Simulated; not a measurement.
# SiNi2: a trial structure relaxed, part 2 of 2

Where does SiNi2 go from the start given, Li2Pt type (P6/mmm, No. 191)?

DFT PBE, scalar-relativistic, plane waves, PAW. Earlier steps stand in the parts before.

## (4) Relaxing cell and atoms

File input.yaml:

```yaml
crystal:
  lattice:
    - [3.9671233807, 0.0, 0.0]
    - [-1.9835616904, 3.4356296277, 0.0]
    - [0.0, 0.0, 2.4804538415]
  atoms:
    - { symbol: Si, position: [0.0, 0.0, 0.0] }
    - { symbol: Ni, position: [0.3333333333, 0.6666666667, 0.5] }
    - { symbol: Ni, position: [0.6666666667, 0.3333333333, 0.5] }
basis:
  ecutwfc: 420
kpoints:
  mp_grid: { grid: [12, 12, 18] }
hamiltonian:
  xc: pbe
scf:
  occupations: { method: gaussian, width: 0.1 }
output:
  forces: true
  stress: true
  eigenvalues: true
relax:
  adjacent_minimum: "off"
  f_tol: 0.01
  max_steps: 80
  cell: { stress_tol: 0.05 }
```

Command:

```console
> dft run input.yaml --threads 1 --pin off --max-ram 2560MiB --backend cpu --events-out ev --progress --plain --runs-dir out
```

Standard output, shortened:

```text
Warning: RAYON_NUM_THREADS=1 ignored (pool sized by the plan → 1); use --threads N
[...]
Pseudopotentials: kind: paw
Pseudopotential: Si, paw, valence charge 4, recommended cutoff 420 eV (normal), Si.paw
Pseudopotential: Ni, paw, valence charge 18, recommended cutoff 420 eV (normal), Ni.paw
Functional definition: PBE
[...]
Crystal: 3 atoms, lattice volume = 33.808 Å³
Basis set: ecut = 420 eV, 669 PW (Γ), exchange–correlation on 54×54×36 points (8 copies of the dense FFT grid, shifted against one another)
Bands: 24, of which v1, the nominal top of the filled ones, is band 20 counted from 1 (19 counted from 0)
Symmetry: 24 space group operations
Space group: P6/mmm (ITA 191), of the structure as read, at distance tolerance 3.2e-5 Å
k-points: 190 of 2592
[...]
SCF iter   1: F=—  HF=-12315.508375 eV  |F-HF|=—  |Δ(HF+E_count)|=         —  Δρ=8.47e-3  dr2=2.39e-2  ethr=1.77e-3  ⟨swp⟩=5.0  Hψ=17111  notcnv=0
[...]
  atom   3  Ni     0.00000000     0.00000000     0.00000000
[...]
--- Stress (GPa, compression-positive) ---
       -0.001145       0.000000       0.000000
        0.000000      -0.001145       0.000000
        0.000000       0.000000      -0.000816
  P = ⅓ Tr σ = -0.0010 GPa (-0.010 kbar)
--- Band table (eV; the first three rows and the last of 190) ---
[... band rows left out ...]
[...]
--- Relaxed structure (3 steps of the walk, 3 accepted, 1 SCFs on fresh bases) ---
  F+E_penalty+E_count = -12315.50629332 eV   max|allowed force component| = 8.635e-17 eV/Å   (the final SCF, on the basis selected at the relaxed cell)
  cell:  # Å, volume = 33.8323 Å³
    - [3.9669138668687847, 2.8865964053934082e-11, 0.0]
    - [-1.983456933459391, 3.4354481833186954, 0.0]
    - [0.0, 0.0, 2.4825369261346024]
  atoms:
    - { symbol: Si, position: [-1.23938458775918e-35, 6.228617145580832e-36, 0.0] }
    - { symbol: Ni, position: [0.33333333333333326, 0.6666666666666667, 0.49999999999999983] }
    - { symbol: Ni, position: [0.6666666666666666, 0.3333333333333333, 0.49999999999999983] }
```

Run time: 37 s. Hardware: 1 thread of Arm Neoverse V2, shared host; peak memory 0.41 GiB.

The steps of the relaxation:

| step | E - E(step 1) (eV/cell) | largest force component (eV/Å) | pressure (GPa) | volume (Å³) |
| --- | --- | --- | --- | --- |
| 1 | 0.0000 | 0.0000 | 0.12 | 33.81 |
| 2 | 0.0000 | 0.0000 | 0.06 | 33.82 |
| 3 | 0.0000 | 0.0000 | 0.00 | 33.83 |
| 4 | 0.0000 | 0.0000 | 0.00 | 33.83 |

Step 1 is the start. Step 4 repeats the geometry before it on a plane-wave basis chosen anew for that cell, so its energy need not be comparable with the rows above.

|  | before | after | change |
| --- | --- | --- | --- |
| a (Å) | 3.967 | 3.967 | 0.0 % |
| b (Å) | 3.967 | 3.967 | 0.0 % |
| c (Å) | 2.480 | 2.483 | +0.1 % |
| volume (Å³/atom) | 11.27 | 11.28 | +0.1 % |
| shortest distance (Å) | 2.290 | 2.290 | 0.0 % |
| space group (0.01 Å) | P6/mmm | P6/mmm | same |

Forces and stress were held to the start's 24 operations: a distortion of lower symmetry was not tested.

## (5) Results

The summary covers parts 1 to 2. Changes of volume or cell count from the first structure of part 1.

Formation energies count from the elements, computed with the same settings in runs not shown here.

| quantity | value |
| --- | --- |
| cell | a = 3.967 Å, b = 3.967 Å, c = 2.483 Å, α = 90.00°, β = 90.00°, γ = 120.00° |
| space group | P6/mmm (No. 191) |
| volume | 11.28 Å³/atom |
| gap on the mesh | none (metal) |
| formation energy from the elements | -0.083 eV/atom |

In words: The space group stayed P6/mmm, and from the first guess the volume went from 10.79 to 11.28 Å³/atom. With -0.08 eV/atom it lies under the elements, which doesn't yet make it stable against other compounds of them. A spin-polarised run here lost its starting moments, which speaks against magnetism, though one start doesn't rule it out.
